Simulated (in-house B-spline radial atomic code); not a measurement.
# Ts¹⁰⁺: excited configurations

How much energy does it take to promote electrons of Ts¹⁰⁺ to other shells? Each configuration is solved by itself and compared with the reference.

The numbers are computed with in-house B-spline radial atomic code version 1 (Dirac-Hartree-Fock, average of configuration, Fermi nucleus, basis-set limit), except any that are marked as measured or tabulated.

### Step 1. What is computed

```
element       : tennessine (Z = 117)
charge        : +10
electrons     : 107
configuration : [Rn] 5f14 6d5 7s2
Hamiltonian   : Dirac-Coulomb
nucleus       : Fermi, rms radius 6.129 fm
```

Outer shells as boxes (Hund's rule):

[Rn] 5f14 6d5 7s2
```
[Rn] core
5f [↑↓][↑↓][↑↓][↑↓][↑↓][↑↓][↑↓]
6d [↑ ][↑ ][↑ ][↑ ][↑ ]
7s [↑↓]
```

The boxes draw the filling by Hund's rule, which heavy ions in jj coupling don't follow; these runs average over all states of the configuration.

The configuration is taken from the isoelectronic series, and need not be the lowest at this charge.

The run's settings:

```ini
Z = 117
electrons = 107.0
configuration = [Rn] 5f14 6d5 7s2
hamiltonian = dirac
method = hf
spin_polarised = False
nucleus = fermi
rms_radius = 6.128898200322215
mass_number = 294
atomic_mass = 294.21084
speed_of_light = 137.035999084
```

From the earlier run of the reference: total energy -53465.230977 hartree. Levels, eight at most:

```tsv
orbital	occupation	energy (eV)	<r> (bohr)
6s1/2	2	-372.41	0.8195
6p1/2	2	-319.80	0.8581
5f5/2	6	-308.92	0.6145
5f7/2	8	-299.47	0.6280
6p3/2	4	-243.55	1.043
6d3/2	2	-177.53	1.183
6d5/2	3	-169.98	1.237
7s1/2	2	-149.41	1.585
```

### Step 2. Configuration [Rn] 5f14 6d4 7s2 8f1

Settings: those of step 1 with these lines changed.

```diff
@@ -2,3 +2,3 @@
 electrons = 107.0
-configuration = [Rn] 5f14 6d5 7s2
+configuration = [Rn] 5f14 6d4 7s2 8f1
 hamiltonian = dirac
```

Results of the run (chosen fields of its result record, rounded):

```text
status: converged
scf [iteration, energy, orbital gradient]:
  - [1, -53418.5393838, 4.97]
  - [2, -53454.5346733, 0.661]
  - [3, -53460.0811627, 0.182]
  - [4, -53460.4880438, 0.076]
  - [5, -53460.5334705, 0.0189]
  - [6, -53460.5375819, 0.00634]
  - [7, -53460.538147, 0.000213]
  - [8, -53460.5381472, 3.48e-05]
  - [9, -53460.5381472, 6.67e-07]
energy [hartree]: {"total": -53460.5381472, "kinetic": 80598.9968822, "nuclear": -151381.397228, "coulomb": 18050.9322838, "exact_exchange": -729.070085477}
breit [hartree]: {"gaunt": 105.9973, "retardation": -10.51994, "frequency_dependence": -3.08207}
qed [hartree]: {"uehling": -43.67476, "wichmann_kroll": 2.813193}
recoil [hartree]: 0.04427574
orbitals [hartree, bohr; first row names the columns]:
  - ["name", "occ", "eps", "<r>"]
  - ["1s1/2", 2.0, -7993.9832, 0.0089872]
  - ["2s1/2", 2.0, -1675.6942, 0.036795]
  - ["2p1/2", 2.0, -1637.8361, 0.028064]
  - ["2p3/2", 4.0, -1122.1547, 0.042392]
  - ["3s1/2", 2.0, -462.85354, 0.09837]
  - ["3p1/2", 2.0, -443.40208, 0.090409]
  - ["3p3/2", 4.0, -316.92735, 0.11588]
  - ["3d3/2", 4.0, -285.68683, 0.098626]
  - ["3d5/2", 6.0, -265.51642, 0.10535]
  - ["4s1/2", 2.0, -142.0679, 0.21135]
  - ["4p1/2", 2.0, -132.20812, 0.20634]
  - ["4p3/2", 4.0, -95.330944, 0.25143]
  - ["4d3/2", 4.0, -79.815491, 0.2425]
  - ["4d5/2", 6.0, -74.151627, 0.25418]
  - ["5s1/2", 2.0, -44.084369, 0.417]
  - ["5p1/2", 2.0, -39.451911, 0.42187]
  - ["5p3/2", 4.0, -28.618601, 0.50661]
  - ["4f5/2", 6.0, -53.909013, 0.23308]
  - ["4f7/2", 8.0, -52.238421, 0.23847]
  - ["5d3/2", 4.0, -21.745412, 0.53075]
  - ["5d5/2", 6.0, -20.23272, 0.55463]
  - ["6s1/2", 2.0, -14.156193, 0.81696]
  - ["6p1/2", 2.0, -12.206555, 0.85441]
  - ["6p3/2", 4.0, -9.3665689, 1.0352]
  - ["5f5/2", 6.0, -11.84929, 0.61322]
  - ["5f7/2", 8.0, -11.501376, 0.62666]
  - ["6d3/2", 1.6, -6.9372654, 1.1691]
  - ["6d5/2", 2.4, -6.6513245, 1.2204]
  - ["7s1/2", 2.0, -5.8154656, 1.5593]
  - ["8f5/2", 0.42857, -1.6431868, 4.5437]
  - ["8f7/2", 0.57143, -1.6330091, 4.5771]
sum_r [bohr^k]: {"-1": 1295.288, "1": 47.63913, "2": 56.81201}
energy_minus_base [hartree]: 4.69282929
```

Wall time 1.5 s (1 thread, shared host).

energy_minus_base is the energy less that of the reference run.

### Step 3. Configuration [Rn] 5f13 6d5 7s2 7g1

Settings: those of step 2 with these lines changed.

```diff
@@ -2,3 +2,3 @@
 electrons = 107.0
-configuration = [Rn] 5f14 6d4 7s2 8f1
+configuration = [Rn] 5f13 6d5 7s2 7g1
 hamiltonian = dirac
```

Main fields:

```text
status: converged
scf [iteration, energy, orbital gradient]:
  - [1, -53411.2272527, 4.97]
  - [2, -53449.6729763, 0.672]
  - [3, -53455.3347112, 0.19]
  - [4, -53455.771528, 0.0757]
  - [5, -53455.8220772, 0.0197]
  - [6, -53455.8262685, 0.00641]
  - [7, -53455.8267999, 0.000217]
  - [8, -53455.8268002, 3.9e-05]
  - [9, -53455.8268002, 7.5e-07]
energy [hartree]: {"total": -53455.8268002, "kinetic": 80596.6890377, "nuclear": -151337.476643, "coulomb": 18012.4028649, "exact_exchange": -727.44205986}
breit [hartree]: {"gaunt": 106.0094, "retardation": -10.52195, "frequency_dependence": -3.082796}
qed [hartree]: {"uehling": -43.67619, "wichmann_kroll": 2.813284}
recoil [hartree]: 0.04427995
orbitals [hartree, bohr; first row names the columns]:
  - ["name", "occ", "eps", "<r>"]
  - ["1s1/2", 2.0, -7994.3697, 0.0089872]
  - ["2s1/2", 2.0, -1676.1075, 0.036795]
  - ["2p1/2", 2.0, -1638.2414, 0.028065]
  - ["2p3/2", 4.0, -1122.5744, 0.042393]
  - ["3s1/2", 2.0, -463.30508, 0.09837]
  - ["3p1/2", 2.0, -443.84999, 0.09041]
  - ["3p3/2", 4.0, -317.37733, 0.11587]
  - ["3d3/2", 4.0, -286.13374, 0.098625]
  - ["3d5/2", 6.0, -265.96519, 0.10535]
  - ["4s1/2", 2.0, -142.50053, 0.21133]
  - ["4p1/2", 2.0, -132.6413, 0.20631]
  - ["4p3/2", 4.0, -95.752058, 0.25138]
  - ["4d3/2", 4.0, -80.239139, 0.24244]
  - ["4d5/2", 6.0, -74.572746, 0.2541]
  - ["5s1/2", 2.0, -44.461872, 0.41656]
  - ["5p1/2", 2.0, -39.823308, 0.42132]
  - ["5p3/2", 4.0, -28.94834, 0.50546]
  - ["4f5/2", 6.0, -54.330856, 0.23325]
  - ["4f7/2", 8.0, -52.659295, 0.23864]
  - ["5d3/2", 4.0, -22.048739, 0.529]
  - ["5d5/2", 6.0, -20.525235, 0.55258]
  - ["6s1/2", 2.0, -14.3587, 0.81278]
  - ["6p1/2", 2.0, -12.401245, 0.84952]
  - ["6p3/2", 4.0, -9.5123005, 1.0272]
  - ["5f5/2", 5.5714, -12.143105, 0.60852]
  - ["5f7/2", 7.4286, -11.790181, 0.62151]
  - ["6d3/2", 2.0, -7.0248739, 1.1568]
  - ["6d5/2", 3.0, -6.7271737, 1.2078]
  - ["7s1/2", 2.0, -5.8546713, 1.547]
  - ["7g7/2", 0.44444, -1.5845018, 4.2305]
  - ["7g9/2", 0.55556, -1.5812842, 4.2391]
sum_r [bohr^k]: {"-1": 1294.913, "1": 47.66456, "2": 54.76905}
energy_minus_base [hartree]: 9.40417627
```

It took 1.7 s on 1 thread, shared host.

### Step 4. Configuration [Xe] 4f14 5d9 5f14 6s2 6p6 6d5 7s2 11d1

Settings: those of step 3 with these lines changed.

```diff
@@ -2,3 +2,3 @@
 electrons = 107.0
-configuration = [Rn] 5f13 6d5 7s2 7g1
+configuration = [Xe] 4f14 5d9 5f14 6s2 6p6 6d5 7s2 11d1
 hamiltonian = dirac
```

Main fields:

```text
status: converged
scf [iteration, energy, orbital gradient]:
  - [1, -53399.3371884, 4.97]
  - [2, -53439.4039489, 0.704]
  - [3, -53445.437452, 0.202]
  - [4, -53445.9066922, 0.0787]
  - [5, -53445.9604863, 0.0199]
  - [6, -53445.965316, 0.00799]
  - [7, -53445.9659581, 0.000242]
  - [8, -53445.9659586, 3.86e-05]
  - [9, -53445.9659586, 8.22e-07]
energy [hartree]: {"total": -53445.9659586, "kinetic": 80585.8399848, "nuclear": -151289.444145, "coulomb": 17984.0215214, "exact_exchange": -726.383320158}
breit [hartree]: {"gaunt": 105.9762, "retardation": -10.51655, "frequency_dependence": -3.082431}
qed [hartree]: {"uehling": -43.67737, "wichmann_kroll": 2.813358}
recoil [hartree]: 0.04429547
orbitals [hartree, bohr; first row names the columns]:
  - ["name", "occ", "eps", "<r>"]
  - ["1s1/2", 2.0, -7994.7885, 0.0089872]
  - ["2s1/2", 2.0, -1676.5009, 0.036794]
  - ["2p1/2", 2.0, -1638.6446, 0.028064]
  - ["2p3/2", 4.0, -1122.9563, 0.042391]
  - ["3s1/2", 2.0, -463.61342, 0.098366]
  - ["3p1/2", 2.0, -444.1662, 0.090405]
  - ["3p3/2", 4.0, -317.67844, 0.11587]
  - ["3d3/2", 4.0, -286.44524, 0.098623]
  - ["3d5/2", 6.0, -266.27128, 0.10534]
  - ["4s1/2", 2.0, -142.78116, 0.21133]
  - ["4p1/2", 2.0, -132.92016, 0.20631]
  - ["4p3/2", 4.0, -96.03273, 0.25137]
  - ["4d3/2", 4.0, -80.512899, 0.24267]
  - ["4d5/2", 6.0, -74.845956, 0.25436]
  - ["5s1/2", 2.0, -44.688954, 0.41625]
  - ["5p1/2", 2.0, -40.034659, 0.42095]
  - ["5p3/2", 4.0, -29.134553, 0.50505]
  - ["4f5/2", 6.0, -54.61594, 0.23295]
  - ["4f7/2", 8.0, -52.944173, 0.23833]
  - ["5d3/2", 3.6, -22.302702, 0.52789]
  - ["5d5/2", 5.4, -20.777662, 0.55126]
  - ["5f5/2", 6.0, -12.326892, 0.60774]
  - ["5f7/2", 8.0, -11.971313, 0.62066]
  - ["6s1/2", 2.0, -14.539542, 0.81177]
  - ["6p1/2", 2.0, -12.579567, 0.8483]
  - ["6p3/2", 4.0, -9.6791271, 1.0253]
  - ["6d3/2", 2.0, -7.1832094, 1.1543]
  - ["6d5/2", 3.0, -6.8831778, 1.2052]
  - ["7s1/2", 2.0, -6.0008393, 1.5431]
  - ["11d3/2", 0.4, -0.87111298, 9.2571]
  - ["11d5/2", 0.6, -0.85918407, 9.3884]
sum_r [bohr^k]: {"-1": 1294.502, "1": 52.77775, "2": 131.2372}
energy_minus_base [hartree]: 19.2650179
```

It took 1.8 s on 1 thread, shared host.

### Step 5. Run with [Xe] 4f14 5d9 5f14 6s2 6p6 6d5 7s2 9d1

Settings: those of step 4 with these lines changed.

```diff
@@ -2,3 +2,3 @@
 electrons = 107.0
-configuration = [Xe] 4f14 5d9 5f14 6s2 6p6 6d5 7s2 11d1
+configuration = [Xe] 4f14 5d9 5f14 6s2 6p6 6d5 7s2 9d1
 hamiltonian = dirac
```

Main fields:

```text
status: converged
scf [iteration, energy, orbital gradient]:
  - [1, -53400.0348495, 4.97]
  - [2, -53439.9473838, 0.708]
  - [3, -53446.0720216, 0.201]
  - [4, -53446.5450562, 0.0789]
  - [5, -53446.5985989, 0.0198]
  - [6, -53446.6035005, 0.00803]
  - [7, -53446.6041534, 0.000252]
  - [8, -53446.6041539, 3.89e-05]
  - [9, -53446.6041539, 7.82e-07]
energy [hartree]: {"total": -53446.6041539, "kinetic": 80586.4502296, "nuclear": -151300.71376, "coulomb": 17994.0567114, "exact_exchange": -726.397335104}
breit [hartree]: {"gaunt": 105.9764, "retardation": -10.5166, "frequency_dependence": -3.082428}
qed [hartree]: {"uehling": -43.67732, "wichmann_kroll": 2.813355}
recoil [hartree]: 0.04429643
orbitals [hartree, bohr; first row names the columns]:
  - ["name", "occ", "eps", "<r>"]
  - ["1s1/2", 2.0, -7994.6919, 0.0089872]
  - ["2s1/2", 2.0, -1676.4042, 0.036794]
  - ["2p1/2", 2.0, -1638.5479, 0.028064]
  - ["2p3/2", 4.0, -1122.8596, 0.042391]
  - ["3s1/2", 2.0, -463.51727, 0.098366]
  - ["3p1/2", 2.0, -444.07, 0.090405]
  - ["3p3/2", 4.0, -317.58242, 0.11587]
  - ["3d3/2", 4.0, -286.34911, 0.098623]
  - ["3d5/2", 6.0, -266.17521, 0.10534]
  - ["4s1/2", 2.0, -142.68563, 0.21133]
  - ["4p1/2", 2.0, -132.82464, 0.20631]
  - ["4p3/2", 4.0, -95.937364, 0.25137]
  - ["4d3/2", 4.0, -80.41756, 0.24267]
  - ["4d5/2", 6.0, -74.750662, 0.25436]
  - ["5s1/2", 2.0, -44.594331, 0.41626]
  - ["5p1/2", 2.0, -39.940118, 0.42096]
  - ["5p3/2", 4.0, -29.040292, 0.50506]
  - ["4f5/2", 6.0, -54.520512, 0.23295]
  - ["4f7/2", 8.0, -52.848764, 0.23833]
  - ["5d3/2", 3.6, -22.208608, 0.5279]
  - ["5d5/2", 5.4, -20.683667, 0.55128]
  - ["5f5/2", 6.0, -12.233093, 0.60779]
  - ["5f7/2", 8.0, -11.877569, 0.62071]
  - ["6s1/2", 2.0, -14.446994, 0.81185]
  - ["6p1/2", 2.0, -12.487412, 0.84838]
  - ["6p3/2", 4.0, -9.5880213, 1.0254]
  - ["6d3/2", 2.0, -7.0930431, 1.1546]
  - ["6d5/2", 3.0, -6.7933685, 1.2056]
  - ["7s1/2", 2.0, -5.9138854, 1.5442]
  - ["9d3/2", 0.4, -1.5187831, 5.2372]
  - ["9d5/2", 0.6, -1.4911938, 5.3376]
sum_r [bohr^k]: {"-1": 1294.599, "1": 48.74555, "2": 65.39034}
energy_minus_base [hartree]: 18.6268226
```

Run time: 1.6 s. Hardware: 1 thread, shared host.

### Step 6. Run with [Xe] 4f14 5d10 5f14 6s2 6p5 6d5 7s2 11d1

Settings: those of step 5 with these lines changed.

```diff
@@ -2,3 +2,3 @@
 electrons = 107.0
-configuration = [Xe] 4f14 5d9 5f14 6s2 6p6 6d5 7s2 9d1
+configuration = [Xe] 4f14 5d10 5f14 6s2 6p5 6d5 7s2 11d1
 hamiltonian = dirac
```

Main fields:

```text
status: converged
scf [iteration, energy, orbital gradient]:
  - [1, -53413.4528551, 4.98]
  - [2, -53450.5569848, 0.698]
  - [3, -53455.802114, 0.184]
  - [4, -53456.207318, 0.0756]
  - [5, -53456.255417, 0.0193]
  - [6, -53456.2594508, 0.00694]
  - [7, -53456.2599758, 0.000191]
  - [8, -53456.2599762, 4.03e-05]
  - [9, -53456.2599762, 7.89e-07]
energy [hartree]: {"total": -53456.2599762, "kinetic": 80590.5179789, "nuclear": -151342.168092, "coulomb": 18023.5004198, "exact_exchange": -728.110283223}
breit [hartree]: {"gaunt": 105.9775, "retardation": -10.5176, "frequency_dependence": -3.08076}
qed [hartree]: {"uehling": -43.67296, "wichmann_kroll": 2.813039}
recoil [hartree]: 0.04429095
orbitals [hartree, bohr; first row names the columns]:
  - ["name", "occ", "eps", "<r>"]
  - ["1s1/2", 2.0, -7994.2982, 0.0089872]
  - ["2s1/2", 2.0, -1675.9731, 0.036795]
  - ["2p1/2", 2.0, -1638.1193, 0.028064]
  - ["2p3/2", 4.0, -1122.4292, 0.042392]
  - ["3s1/2", 2.0, -463.12, 0.09837]
  - ["3p1/2", 2.0, -443.66726, 0.09041]
  - ["3p3/2", 4.0, -317.19266, 0.11588]
  - ["3d3/2", 4.0, -285.95454, 0.098625]
  - ["3d5/2", 6.0, -265.78397, 0.10535]
  - ["4s1/2", 2.0, -142.33093, 0.21135]
  - ["4p1/2", 2.0, -132.47014, 0.20634]
  - ["4p3/2", 4.0, -95.591897, 0.25144]
  - ["4d3/2", 4.0, -80.081107, 0.24249]
  - ["4d5/2", 6.0, -74.417236, 0.25416]
  - ["5s1/2", 2.0, -44.338499, 0.417]
  - ["5p1/2", 2.0, -39.705091, 0.42215]
  - ["5p3/2", 4.0, -28.867654, 0.50708]
  - ["4f5/2", 6.0, -54.17407, 0.23307]
  - ["4f7/2", 8.0, -52.503608, 0.23846]
  - ["5d3/2", 4.0, -21.997167, 0.53012]
  - ["5d5/2", 6.0, -20.485889, 0.55402]
  - ["5f5/2", 6.0, -12.092593, 0.61208]
  - ["5f7/2", 8.0, -11.746018, 0.62541]
  - ["6s1/2", 2.0, -14.317166, 0.815]
  - ["6p1/2", 1.6667, -12.419574, 0.85288]
  - ["6p3/2", 3.3333, -9.5814453, 1.0315]
  - ["6d3/2", 2.0, -7.0961306, 1.1652]
  - ["6d5/2", 3.0, -6.7993721, 1.2162]
  - ["7s1/2", 2.0, -5.9620119, 1.5525]
  - ["11d3/2", 0.4, -0.86912276, 9.2782]
  - ["11d5/2", 0.6, -0.85726336, 9.4093]
sum_r [bohr^k]: {"-1": 1294.953, "1": 52.58474, "2": 131.3866}
energy_minus_base [hartree]: 8.97100033
```

It took 1.8 s on 1 thread, shared host.

### Step 7. Configuration [Rn] 5f14 6d6 7s1

Settings: those of step 6 with these lines changed.

```diff
@@ -2,3 +2,3 @@
 electrons = 107.0
-configuration = [Xe] 4f14 5d10 5f14 6s2 6p5 6d5 7s2 11d1
+configuration = [Rn] 5f14 6d6 7s1
 hamiltonian = dirac
```

Main fields:

```text
status: converged
scf [iteration, energy, orbital gradient]:
  - [1, -53424.2205555, 4.97]
  - [2, -53459.3884286, 0.813]
  - [3, -53465.5151724, 0.219]
  - [4, -53465.9415208, 0.0764]
  - [5, -53465.9874609, 0.0212]
  - [6, -53465.9917884, 0.00646]
  - [7, -53465.9923669, 0.00024]
  - [8, -53465.9923675, 4.12e-05]
  - [9, -53465.9923675, 1.08e-06]
energy [hartree]: {"total": -53465.9923675, "kinetic": 80599.6410194, "nuclear": -151455.177181, "coulomb": 18119.5043957, "exact_exchange": -729.960601258}
breit [hartree]: {"gaunt": 105.9963, "retardation": -10.52036, "frequency_dependence": -3.082237}
qed [hartree]: {"uehling": -43.66745, "wichmann_kroll": 2.812768}
recoil [hartree]: 0.04427594
orbitals [hartree, bohr; first row names the columns]:
  - ["name", "occ", "eps", "<r>"]
  - ["1s1/2", 2.0, -7993.3055, 0.0089872]
  - ["2s1/2", 2.0, -1674.9979, 0.036795]
  - ["2p1/2", 2.0, -1637.145, 0.028064]
  - ["2p3/2", 4.0, -1121.4617, 0.042392]
  - ["3s1/2", 2.0, -462.17076, 0.098372]
  - ["3p1/2", 2.0, -442.72068, 0.090411]
  - ["3p3/2", 4.0, -316.25029, 0.11588]
  - ["3d3/2", 4.0, -285.0077, 0.098628]
  - ["3d5/2", 6.0, -264.83847, 0.10535]
  - ["4s1/2", 2.0, -141.39851, 0.21137]
  - ["4p1/2", 2.0, -131.54282, 0.20634]
  - ["4p3/2", 4.0, -94.667262, 0.25144]
  - ["4d3/2", 4.0, -79.155018, 0.24251]
  - ["4d5/2", 6.0, -73.491649, 0.25419]
  - ["5s1/2", 2.0, -43.432327, 0.41714]
  - ["5p1/2", 2.0, -38.808109, 0.42191]
  - ["5p3/2", 4.0, -27.97684, 0.50669]
  - ["4f5/2", 6.0, -53.245527, 0.23311]
  - ["4f7/2", 8.0, -51.57522, 0.2385]
  - ["5d3/2", 4.0, -21.110893, 0.53097]
  - ["5d5/2", 6.0, -19.599309, 0.55496]
  - ["6s1/2", 2.0, -13.556034, 0.82318]
  - ["6p1/2", 2.0, -11.646923, 0.8604]
  - ["6p3/2", 4.0, -8.8647032, 1.0442]
  - ["5f5/2", 6.0, -11.220409, 0.61526]
  - ["5f7/2", 8.0, -10.873204, 0.62886]
  - ["6d3/2", 2.4, -6.4326526, 1.1881]
  - ["6d5/2", 3.6, -6.1565585, 1.2427]
  - ["7s1/2", 1.0, -5.4605642, 1.591]
sum_r [bohr^k]: {"-1": 1295.918, "1": 44.16903, "2": 34.68209}
energy_minus_base [hartree]: -0.761390953
```

Run time: 1.3 s. Hardware: 1 thread, shared host.

### Step 8. The excitation energies

| net move | configuration | energy above the reference (eV) | largest <r> (bohr) |
| --- | --- | --- | --- |
| 7s → 6d | [Rn] 5f14 6d6 7s1 | -20.719 | 1.59 |
| 6d → 8f | [Rn] 5f14 6d4 7s2 8f1 | 127.70 | 4.58 |
| 6p → 11d | [Xe] 4f14 5d10 5f14 6s2 6p5 6d5 7s2 11d1 | 244.11 | 9.41 |
| 5f → 7g | [Rn] 5f13 6d5 7s2 7g1 | 255.90 | 4.24 |
| 5d → 9d | [Xe] 4f14 5d9 5f14 6s2 6p6 6d5 7s2 9d1 | 506.86 | 5.34 |
| 5d → 11d | [Xe] 4f14 5d9 5f14 6s2 6p6 6d5 7s2 11d1 | 524.23 | 9.39 |

Quantum defects of the promoted electron, δ = n − ζ/√(−2ε) with ζ = 11 and ε its orbital energy in hartree:

| promotion | δ |
| --- | --- |
| 6d → 8f | 1.921 |
| 6p → 11d | 2.622 |
| 5d → 9d | 2.654 |
| 5d → 11d | 2.632 |

**Reading.** The lowest of them is 7s → 6d at -20.719 eV and the highest 5d → 11d at 524.23 eV. A negative value (7s → 6d) means that this method puts that configuration under the reference. Koopmans' estimate of the ionisation threshold is 149.41 eV; 4 configurations exceed it by over 2 % and could autoionise. Two partly filled shells share a symmetry and can mix in the average, which may lower the energy, for: 6p → 11d; 5d → 9d; 5d → 11d. These are averages over configurations, without correlation, not spectroscopic levels.
